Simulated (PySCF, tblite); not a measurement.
# CH8B2GeO: geometry, infrared bands, NMR shifts and spin-spin couplings

Wanted: the infrared bands, NMR shifts and spin-spin couplings of CH8B2GeO (`B[BH][GeH2][O]C`), by calculation.

Computed with tblite 0.8.0 and PySCF 2.14.0, with density-fitted response routines of our own, on a single molecule in the gas phase. Atoms count from 0, in the outputs and in this text.

### 1 The molecule as given

13 atoms, charge 0, multiplicity 1; geometry from: force field or distance geometry start.

Bonds of the start (Å): B0–B1 1.64, B1–Ge2 2.03, Ge2–O3 1.80, O3–C4 1.40, B0–H5 1.19, B0–H6 1.18, B1–H7 1.18, Ge2–H8 1.55, Ge2–H9 1.55, C4–H10 1.11, C4–H11 1.12, C4–H12 1.11.

### 2 Relaxing the molecule with GFN2-xTB

The job: settings as JSON, then the geometry in Å.

```
{"job": {"kind": "relax", "xc": "GFN2-xTB", "basis": "xTB"}, "charge": 0, "multiplicity": 1}
B     -2.518800     0.675400    -0.491700
B     -1.861100    -0.562500     0.360200
Ge     0.157700    -0.784900     0.438000
O      0.879300     0.708200     1.140200
C      2.272000     0.528900     1.150600
H     -3.706000     0.804000    -0.529900
H     -1.833100     1.444300    -1.070800
H     -2.543800    -1.323100     0.952400
H      0.686500    -0.991600    -1.005300
H      0.498400    -2.015100     1.310000
H      2.571800    -0.340600     1.767100
H      2.657200     0.420700     0.107300
H      2.735500     1.437000     1.592400
```

The run is started by

```bash
$ OMP_NUM_THREADS=1 python probes_run.py task.json out
```

The driver reads the jobs from task.json and runs them one after another.

**Question.** This job is followed by: GFN2-xTB harmonic vibrations, gas phase; GIAO PBE0/pcSseg-1 NMR shielding, non-relativistic, gas phase; B3LYP/pcJ-1 Ge:pcSseg-1 indirect spin-spin coupling, non-relativistic, gas phase. What will the session give for the following? strongest single infrared mode (GFN2-xTB); zero-point energy (GFN2-xTB); ¹³C shifts against TMS (PBE0/pcSseg-1); ¹H shifts against TMS (PBE0/pcSseg-1, means over atoms taken as alike); ¹¹B shifts against BF3·OEt2 (PBE0/pcSseg-1); ⁷³Ge shifts against GeMe4 (PBE0/pcSseg-1); ¹⁷O shifts against H2O (PBE0/pcSseg-1); largest coupling of the table (B3LYP/pcSseg-1+pcJ-1).

The runs gave:

| quantity | value |
| --- | --- |
| strongest single infrared mode (GFN2-xTB) | 1796 cm⁻¹, 692 km/mol |
| zero-point energy (GFN2-xTB) | 53.4 kcal/mol |
| ¹³C shifts against TMS (PBE0/pcSseg-1) | 59.8 ppm |
| ¹H shifts against TMS (PBE0/pcSseg-1, means over atoms taken as alike) | 12.34, 9.77, 5.63, 3.71 ppm |
| ¹¹B shifts against BF3·OEt2 (PBE0/pcSseg-1) | 125.6, 98.4 ppm |
| ⁷³Ge shifts against GeMe4 (PBE0/pcSseg-1) | -39 ppm |
| ¹⁷O shifts against H2O (PBE0/pcSseg-1) | -15.5 ppm |
| largest coupling of the table (B3LYP/pcSseg-1+pcJ-1) | ¹J(C,H) C4–H10, 144.9 Hz |

In words: Over 138 steps the energy fell by 1.012 eV; of the close pairs, B0–B1 changed most, 1.640 to 1.594 Å. No mode is imaginary among the 33: a minimum at this level. The strongest single mode, at 1796 cm⁻¹, moves mainly H8 and H9. GFN2-xTB is a fitted tight-binding method: band positions and strengths are rough. Its intensities can rank the bands wrongly. At PBE0/pcSseg-1: The largest span, 602 ppm, is at Ge2, where the paramagnetic term is -1388 ppm. Of the pairs tabulated at B3LYP/pcSseg-1+pcJ-1, C4–H10 (mean over like pairs) couples most strongly (144.9 Hz; Fermi contact 143.7 Hz). Couplings across rotatable bonds belong to this one conformer; where others are populated, the observed values are averages. Spin-orbit coupling is left out, which matters for shieldings and couplings at and beside the heavy atoms.

Timing (inputs of 13 atoms): wall time on one thread of Arm Neoverse N1. For example: PBE0/pcSseg-1 NMR shielding in PySCF, 30 s. Each time covers all that its run computed. The hosts were shared, so the times are rough.
